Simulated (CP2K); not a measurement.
# Two attempts at CH4F2NOV (SMILES C[N]=[V]([OH])([F])[F])

Wanted: a single-point energy of CH4F2NOV, PM6.

The results are computed with CP2K 2026.2.

6 further runs of the same task are left out: 4 that didn't finish, 2 set aside as unsound or not needed.

## 1. Starting point

CH4F2NOV has 10 atoms, charge 0, and is taken as a singlet. As SMILES, `C[N]=[V]([OH])([F])[F]`. The shape comes from a force field and isn't a relaxed structure. This is one conformer, not always the lowest.

Bond lengths: C1–N2 1.502 Å, N2–V3 1.839 Å, V3–O4 2.046 Å, V3–F5 1.895 Å, V3–F6 1.950 Å, C1–H7 1.082 Å, C1–H8 1.072 Å, C1–H9 1.103 Å, O4–H10 0.993 Å. Some angles: C1–N2–V3 120.5°, N2–V3–O4 109.6°, N2–V3–F5 110.9°, N2–V3–F6 109.3°, O4–V3–F5 110.3°, O4–V3–F6 106.6°, F5–V3–F6 110.0°, N2–C1–H7 107.2°, N2–C1–H8 106.4°, N2–C1–H9 106.6°.

## 2. The input as first written

The input, molecule.xyz:

```xyz
10

C     -0.023700    -1.586500     0.467300
N     -0.945500    -0.487500     0.020200
V     -0.352100     1.251500    -0.064600
O      1.285200     1.359300    -1.286600
F     -1.720200     2.402000    -0.693600
F      0.236300     1.820000     1.705000
H      0.060200    -2.288100    -0.352300
H     -0.463900    -2.011200     1.348000
H      0.928700    -1.105400     0.745400
H      1.078000     0.594800    -1.885800
```

The input, molecule.inp:

```
&GLOBAL
    PROJECT molecule
    RUN_TYPE ENERGY
    PRINT_LEVEL MEDIUM
&END GLOBAL

&FORCE_EVAL
    METHOD QS
    &DFT
        CHARGE -4
        &QS
            METHOD PM6
            EPS_DEFAULT 1.0E-10
            &SE
                &COULOMB
                    CUTOFF [angstrom] 50
                    RC_RANGE [angstrom] 0
                &END COULOMB
                &EXCHANGE
                    CUTOFF [angstrom] 50
                    RC_RANGE [angstrom] 0
                &END EXCHANGE
            &END SE
        &END QS
        ! isolated system
        &POISSON
            PERIODIC NONE
            POISSON_SOLVER ANALYTIC
        &END POISSON
        ! self-consistent field
        &SCF
            SCF_GUESS ATOMIC
            EPS_SCF 1.0E-06
            MAX_SCF 91
            ADDED_MOS 2
            &DIAGONALIZATION
                ALGORITHM STANDARD
            &END DIAGONALIZATION
            &MIXING
                METHOD DIRECT_P_MIXING
                ALPHA 0.4
            &END MIXING
            &SMEAR ON
                METHOD FERMI_DIRAC
                ELECTRONIC_TEMPERATURE [K] 300
            &END SMEAR
        &END SCF
        ! extra output
        &PRINT
            &MOMENTS
                PERIODIC F
                REFERENCE COM
                MAX_MOMENT 1
            &END MOMENTS
            &MO ON
                ENERGIES T
                OCCUPATION_NUMBERS T
                NDIGITS 6
                &EACH
                    QS_SCF 0
                &END EACH
                ADD_LAST NUMERIC
            &END MO
            &HIRSHFELD OFF
            &END HIRSHFELD
        &END PRINT
    &END DFT
    ! atoms, cell and kinds
    &SUBSYS
        &CELL
            ABC 13 14.7 13.6
            PERIODIC NONE
        &END CELL
        &TOPOLOGY
            COORD_FILE_NAME molecule.xyz
            COORD_FILE_FORMAT XYZ
            &CENTER_COORDINATES
            &END CENTER_COORDINATES
        &END TOPOLOGY
    &END SUBSYS
&END FORCE_EVAL
```

Run with:

```
OMP_NUM_THREADS=1 cp2k.psmp -i molecule.inp -o molecule.out
```

What it wrote:

```text
CP2K| version string:                                       CP2K version 2026.2
[...]
 GLOBAL| Method name                                                        CP2K
[...]
 GLOBAL| Run type                                                         ENERGY
[...]
                             - Atoms:                                         10
[...]
                             - Spherical basis functions:                     33
[...]
 Number of electrons:                                                         42
[...]
 *** WARNING in qs_mo_occupation.F:754 :: Fermi-Dirac smearing includes ***
 *** the last MO => Add more MOs for proper smearing.                   ***
     1 P_Mix/Diag. 0.40E+00    0.0     1.07779474       -55.3805792181 -5.54E+01
[...]
    54 DIIS/Diag.  0.23E-06    0.0     0.00000056       -61.2253850766 -2.96E-12
  *** SCF run converged in    54 steps ***
  Core-core repulsion energy [eV]:                           2913.77850032759534
  Core Hamiltonian energy [eV]:                             -2936.56571789272311
  Two-electron integral energy [eV]:                        -3286.48047504047736
  Electronic energy [eV]:                                   -4579.80595541296134
  Electronic entropic energy:                                  -0.00000000000000
  Fermi energy:                                                 0.68385986764940
  Total energy [eV]:                                        -1666.02745508536646
  Atomic reference energy [eV]:                              1690.09573176642243
  Heat of formation [kcal/mol]:                               555.02768960961203
[...]
 SE_DIPOLE| Moment [Debye]         -0.56358980       4.41275072      -0.21962394
 SE_DIPOLE| Derivative [a.u.]       0.00000000       0.00000000       0.00000000
 ENERGY| Total FORCE_EVAL ( QS ) energy [hartree]            -61.225385076619496
[...]
```

Run time: 0.9 s. Hardware: 1 thread of AMD EPYC 9R45 (Zen 5), shared host; peak memory 0.19 GiB.

## 3. Diagnosis

The run finished; that doesn't make the result usable.

Cause: the charge typed isn't that of the species meant. To mend it: charge 0 in place of -4.

## 4. Second attempt

molecule.xyz is that of step 2.

The input, mol.inp:

```
&FORCE_EVAL
   METHOD QS
   &DFT
      CHARGE 0
      MULTIPLICITY 1
      &QS
         METHOD PM6
         EPS_DEFAULT 1.0E-10
         &SE
            &COULOMB
               CUTOFF [angstrom] 50
               RC_RANGE [angstrom] 0
            &END
            &EXCHANGE
               CUTOFF [angstrom] 50
               RC_RANGE [angstrom] 0
            &END
         &END
      &END
      &POISSON
         PERIODIC NONE
         POISSON_SOLVER ANALYTIC
      &END
      &SCF
         SCF_GUESS ATOMIC
         EPS_SCF 1.0E-06
         MAX_SCF 150
         ADDED_MOS 2
         &DIAGONALIZATION
            ALGORITHM STANDARD
         &END
         &MIXING
            METHOD DIRECT_P_MIXING
            ALPHA 0.4
         &END
         &SMEAR ON
            METHOD FERMI_DIRAC
            ELECTRONIC_TEMPERATURE [K] 300
         &END
      &END
      &PRINT
         &MOMENTS
            PERIODIC F
            REFERENCE COM
            MAX_MOMENT 1
         &END
         &MO ON
            ENERGIES T
            OCCUPATION_NUMBERS T
            NDIGITS 6
            &EACH
               QS_SCF 0
            &END
            ADD_LAST NUMERIC
         &END
         &HIRSHFELD OFF
         &END
      &END
   &END
   &SUBSYS
      &CELL
         ABC [angstrom] 13 14.7 13.6
         PERIODIC NONE
      &END
      &TOPOLOGY
         COORD_FILE_NAME molecule.xyz
         COORD_FILE_FORMAT XYZ
         &CENTER_COORDINATES
         &END
      &END
   &END
&END

&GLOBAL
   PROJECT mol
   RUN_TYPE ENERGY
   PRINT_LEVEL MEDIUM
&END
```

Run with:

```
OMP_NUM_THREADS=1 cp2k.psmp -i mol.inp > mol.out 2>&1
```

What it wrote:

```text
CP2K| version string:                                       CP2K version 2026.2
[...]
 GLOBAL| Method name                                                        CP2K
[...]
 GLOBAL| Run type                                                         ENERGY
[...]
                             - Atoms:                                         10
[...]
                             - Spherical basis functions:                     33
[...]
 Number of electrons:                                                         38
[...]
     1 P_Mix/Diag. 0.40E+00    0.0     0.83200281       -55.6597499449 -5.57E+01
[...]
    22 DIIS/Diag.  0.33E-06    0.0     0.00000086       -62.3217144505 -1.00E-11
  *** SCF run converged in    22 steps ***
  Core-core repulsion energy [eV]:                           2913.77850032759534
  Core Hamiltonian energy [eV]:                             -2853.29896682790377
  Two-electron integral energy [eV]:                        -3512.67925602078321
  Electronic energy [eV]:                                   -4609.63859483829583
  Electronic entropic energy:                                  -0.00000000000000
  Fermi energy:                                                -0.06262560221454
  Total energy [eV]:                                        -1695.86009451070004
  Atomic reference energy [eV]:                              1690.09573176642243
  Heat of formation [kcal/mol]:                              -132.92937331679786
[...]
 SE_DIPOLE| Moment [Debye]         -0.92527700       2.56486600       0.77119326
 SE_DIPOLE| Derivative [a.u.]       0.00000000       0.00000000       0.00000000
 ENERGY| Total FORCE_EVAL ( QS ) energy [hartree]            -62.321714450479902
[...]
```

It took 0.88 s on 1 thread of AMD EPYC 9R45 (Zen 5), shared host; peak memory 0.19 GiB.

## 5. Summary of results

Level: PM6.

| quantity | value |
| --- | --- |
| total energy | -62.32171 Eh |
| dipole moment | 2.83 D |
| HOMO energy | -9.07 eV |
| LUMO energy | -0.83 eV |
| HOMO–LUMO gap | 8.24 eV |
| heat of formation | -132.9 kcal/mol |
